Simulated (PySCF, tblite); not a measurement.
# C18H19F3Si: electronic excitations, NMR shifts, part 2 of 2

tblite 0.8.0 and PySCF 2.14.0. Atoms count from 0. Earlier steps stand in the parts before.

## 5. NMR shifts: GIAO KT3/pcSseg-1

The job: settings as JSON, then the geometry in Å.

```
{"job": {"kind": "nmr", "basis": "pcSseg-1", "pop": false, "xc": "KT3"}, "charge": 0, "multiplicity": 1}
C      5.604459     1.668113     0.086331
Si     4.940602    -0.115943    -0.050267
C      5.318394    -0.819166    -1.784084
C      5.767985    -1.214246     1.268898
C      3.052555    -0.102168     0.171521
C      2.240029     0.541874    -0.760792
C      0.865666     0.537108    -0.655550
C      0.232255    -0.123113     0.401534
C     -1.206522    -0.186668     0.561017
C     -2.129295     0.278840    -0.295246
C     -3.567291     0.211152    -0.123168
C     -4.187101    -0.453434     0.940366
C     -5.559830    -0.466309     1.070063
C     -6.348685     0.186309     0.130363
C     -7.841962     0.160455     0.249590
F     -8.268996     0.009043     1.513184
F     -8.420372     1.281071    -0.214045
F     -8.391860    -0.854860    -0.451196
C     -5.758586     0.833549    -0.948509
C     -4.385210     0.843726    -1.066724
C      1.044258    -0.756496     1.347614
C      2.418795    -0.745907     1.230808
H      5.158538     2.315485    -0.662525
H      6.680458     1.693704    -0.056902
H      5.391977     2.099858     1.059805
H      4.923754    -1.824479    -1.898064
H      4.879218    -0.206924    -2.565569
H      6.387818    -0.863184    -1.965502
H      6.841382    -1.255727     1.110904
H      5.394158    -2.232985     1.232218
H      5.601898    -0.833904     2.272084
H      2.700409     1.057725    -1.591504
H      0.278417     1.051188    -1.401500
H     -1.528926    -0.672209     1.472861
H     -1.812149     0.768824    -1.206179
H     -3.591195    -0.970777     1.674846
H     -6.023943    -0.976472     1.900608
H     -6.377494     1.327675    -1.681946
H     -3.930709     1.353973    -1.903039
H      0.582810    -1.272095     2.179135
H      3.014220    -1.251113     1.976790
```

Method: GIAO KT3/pcSseg-1 NMR shielding, non-relativistic, gas phase.

What it wrote:

```text
start: PBE on a coarse grid of 34427 points
cycle   1  E = -1284.3990661076  dE =  2.966e+00  |g| = 1.302e+00  |ddm| = 6.724e+00
cycle   2  E = -1283.7766952363  dE =  6.224e-01  |g| = 2.210e+00  |ddm| = 3.034e+00
cycle   3  E = -1284.7518245371  dE = -9.751e-01  |g| = 3.203e-01  |ddm| = 2.031e+00
cycle   4  E = -1284.7732935992  dE = -2.147e-02  |g| = 1.318e-01  |ddm| = 4.534e-01
cycle   5  E = -1284.7772965554  dE = -4.003e-03  |g| = 5.375e-02  |ddm| = 1.753e-01
cycle   6  E = -1284.7779957325  dE = -6.992e-04  |g| = 1.504e-02  |ddm| = 6.998e-02
cycle   7  E = -1284.7780411663  dE = -4.543e-05  |g| = 7.374e-03  |ddm| = 2.300e-02
final grid: 317229 points
cycle   8  E = -1303.6511044327  dE = -4.996e-02  |g| = 2.920e-01  |ddm| = 1.209e+00
cycle   9  E = -1303.6340963112  dE =  1.701e-02  |g| = 4.355e-01  |ddm| = 5.926e-01
cycle  10  E = -1303.6609520345  dE = -2.686e-02  |g| = 5.942e-02  |ddm| = 3.937e-01
cycle  11  E = -1303.6614502020  dE = -4.982e-04  |g| = 2.859e-02  |ddm| = 8.910e-02
cycle  12  E = -1303.6616942071  dE = -2.440e-04  |g| = 5.633e-03  |ddm| = 3.867e-02
cycle  13  E = -1303.6617015683  dE = -7.361e-06  |g| = 1.802e-03  |ddm| = 8.145e-03
cycle  14  E = -1303.6617013270  dE =  2.413e-07  |g| = 9.336e-04  |ddm| = 2.922e-03
cycle  15  E = -1303.6617021347  dE = -8.077e-07  |g| = 2.889e-04  |ddm| = 1.196e-03
cycle  16  E = -1303.6617016039  dE =  5.308e-07  |g| = 4.433e-05  |ddm| = 3.419e-04
converged SCF energy = -1303.6617016039

GIAO shielding tensors (ppm)
atom      isotropic    diamagn.    paramagn.     s11        s22        s33       span
  0 C      184.071     250.999     -66.928    179.776    182.304    190.132     10.355
  1 Si     367.528     887.070    -519.542    357.277    359.231    386.078     28.801
  2 C      184.237     252.267     -68.030    179.196    183.396    190.120     10.925
  3 C      187.586     252.265     -64.679    184.249    187.178    191.332      7.083
  4 C       50.308     264.432    -214.124    -26.028     -5.950    182.901    208.929
  5 C       57.328     259.736    -202.408    -47.114     50.248    168.849    215.963
  6 C       69.250     258.269    -189.019    -25.568     59.122    174.195    199.763
  7 C       55.525     260.872    -205.347    -24.219     17.477    173.317    197.536
  8 C       59.046     256.340    -197.293    -27.544     63.761    140.922    168.466
  9 C       63.742     264.917    -201.176    -21.459     70.503    142.180    163.639
 10 C       52.122     254.372    -202.250    -27.731     12.292    171.806    199.537
 11 C       68.768     253.208    -184.440    -23.819     54.147    175.977    199.797
 12 C       64.886     252.036    -187.151    -30.072     50.593    174.136    204.209
 13 C       60.241     266.317    -206.076    -19.375     46.318    153.781    173.156
 14 C       53.183     252.247    -199.064     47.599     50.673     61.276     13.676
 15 F      251.118     472.726    -221.607    175.670    237.258    340.426    164.756
 16 F      245.595     469.949    -224.354    171.417    227.894    337.474    166.057
 17 F      218.527     466.144    -247.617    135.125    206.938    313.517    178.392
 18 C       63.723     252.240    -188.517    -31.315     49.496    172.987    204.302
 19 C       60.761     252.845    -192.084    -27.209     53.044    156.447    183.656
 20 C       60.889     255.936    -195.047    -28.665     56.865    154.466    183.131
 21 C       57.368     257.671    -200.303    -46.914     51.895    167.124    214.038
 22 H       31.394      33.503      -2.109     26.609     29.823     37.749     11.140
 23 H       31.578      23.430       8.147     27.406     28.704     38.622     11.216
 24 H       31.563      32.012      -0.449     27.679     29.379     37.631      9.953
 25 H       31.625      33.616      -1.991     27.959     29.406     37.508      9.549
 26 H       31.370      34.037      -2.666     26.563     29.808     37.740     11.177
 27 H       31.608      24.312       7.296     27.274     28.851     38.700     11.426
 28 H       31.552      23.260       8.291     27.001     29.269     38.386     11.385
 29 H       31.404      32.739      -1.335     27.423     29.015     37.774     10.352
 30 H       31.352      31.574      -0.222     27.376     28.839     37.839     10.463
 31 H       24.288      39.739     -15.451     19.796     22.595     30.474     10.678
 32 H       23.936      40.722     -16.786     18.610     23.641     29.557     10.947
 33 H       24.638      40.614     -15.976     19.985     23.221     30.707     10.722
 34 H       24.675      42.059     -17.384     19.850     23.432     30.743     10.893
 35 H       23.876      38.036     -14.159     18.566     23.666     29.398     10.832
 36 H       24.132      32.889      -8.757     19.584     23.532     29.280      9.695
 37 H       24.153      31.528      -7.375     19.894     23.476     29.090      9.196
 38 H       24.563      36.626     -12.062     20.517     24.349     28.824      8.307
 39 H       24.679      38.629     -13.949     20.616     24.375     29.048      8.432
 40 H       24.386      39.129     -14.743     19.458     23.099     30.602     11.144
```

Wall time 80 s (1 thread of Arm Neoverse N1, shared host); peak memory 0.65 GiB.

Shifts follow as δ = σ(reference) − σ, with reference shieldings (ppm) from runs at the same level and on the same kind of geometry: 1H TMS 31.76, 13C TMS 184.7, 29Si TMS 361.7, 19F CFCl3 142.4. The references are single molecules in the gas phase, so shifts against H2O, NH3, PH3, H3PO4 or CFCl3 are not on the usual liquid scales and can be off by tens of ppm. Atoms listed in one row are averaged.

| atoms | environment | σ (ppm) | δ (ppm) |
| --- | --- | --- | --- |
| C4 | substituted aromatic carbon | 50.3 | 134.4 |
| C10 | substituted aromatic carbon | 52.1 | 132.6 |
| C14 | CF3 carbon | 53.2 | 131.5 |
| C7 | substituted aromatic carbon | 55.5 | 129.2 |
| C5, C21 | aromatic CH | 57.3 | 127.4 |
| C8 | alkene CH | 59.0 | 125.7 |
| C13 | substituted aromatic carbon | 60.2 | 124.5 |
| C9 | alkene CH | 63.7 | 121.0 |
| C12, C18 | aromatic CH | 64.3 | 120.4 |
| C11, C19 | aromatic CH | 64.8 | 120.0 |
| C6, C20 | aromatic CH | 65.1 | 119.7 |
| C0, C2, C3 | methyl carbon bonded to Si | 185.3 | -0.6 |
| H36, H37 | hydrogen on an aromatic CH | 24.14 | 7.62 |
| H35, H38 | hydrogen on an aromatic CH | 24.22 | 7.54 |
| H32, H39 | hydrogen on an aromatic CH | 24.31 | 7.45 |
| H31, H40 | hydrogen on an aromatic CH | 24.34 | 7.42 |
| H33 | hydrogen on an alkene CH | 24.64 | 7.12 |
| H34 | hydrogen on an alkene CH | 24.67 | 7.09 |
| H22, H23, H24, H25, H26 and 4 more | hydrogen on a methyl carbon bonded to Si | 31.49 | 0.27 |
| Si1 | silicon bonded to 4 C | 367.5 | -5.9 |
| F15, F16, F17 | fluorine of a CF3 group | 238.4 | -96.0 |

Ring of atoms C4, C5, C6, C7, C20, C21: NICS(0) -6.7, NICS(1) -9.8, NICS(1)zz -23.1 ppm (means of both faces).

Ring of atoms C10, C11, C12, C13, C18, C19: NICS(0) -7.5, NICS(1) -9.9, NICS(1)zz -23.2 ppm (means of both faces).

## 6. Summary of results

The summary covers parts 1 to 2.

| quantity | value |
| --- | --- |
| strongest single infrared mode (GFN2-xTB) | 1023 cm⁻¹, 311 km/mol |
| zero-point energy (GFN2-xTB) | 196.2 kcal/mol |
| lowest singlet (PBE/def2-SVP) | 3.76 eV (330 nm), f = 1.439 |
| lowest triplet | 2.41 eV |
| vertical ionisation energy (ΔSCF) | 7.34 eV |
| vertical electron affinity (ΔSCF) | 0.72 eV |
| surface potential, least and greatest | -0.65 V and 1.02 V |
| 13C shifts against TMS (KT3/pcSseg-1, means over atoms taken as alike) | 134.4, 132.6, 131.5, 129.2, 127.4, 125.7, 124.5, 121.0, 120.4, 120.0, 119.7, -0.6 ppm |
| 1H shifts against TMS (KT3/pcSseg-1, means over atoms taken as alike) | 7.62, 7.54, 7.45, 7.42, 7.12, 7.09, 0.27 ppm |
| 29Si shifts against TMS (KT3/pcSseg-1) | -5.9 ppm |
| 19F shifts against CFCl3 (KT3/pcSseg-1, means over atoms taken as alike) | -96.0 ppm |

What this shows: No mode is imaginary among the 117: a minimum at this level. The strongest single mode, at 1023 cm⁻¹, moves mainly C14. GFN2-xTB is a fitted tight-binding method: band positions and strengths are rough. Its intensities can rank the bands wrongly. The lowest singlet, at 3.76 eV, is HOMO→LUMO 0.84 and is bright. The lowest triplet lies 1.35 eV below the lowest singlet. The orbital energy would give 5.40 eV for ionisation, ΔSCF gives 7.34 eV. At PBE/def2-SVP, counted by nearest atom on the grid, the HOMO lies on C9 16 %; C4, C8 about 12 % each, the LUMO on C8, C9 about 13 % each; C4, C13 about 10 % each. NICS(1)zz of -23 ppm above the planar ring from C4 marks a diatropic (aromatic) ring current. NICS(1)zz of -23 ppm above the planar ring from C10 marks a diatropic (aromatic) ring current.
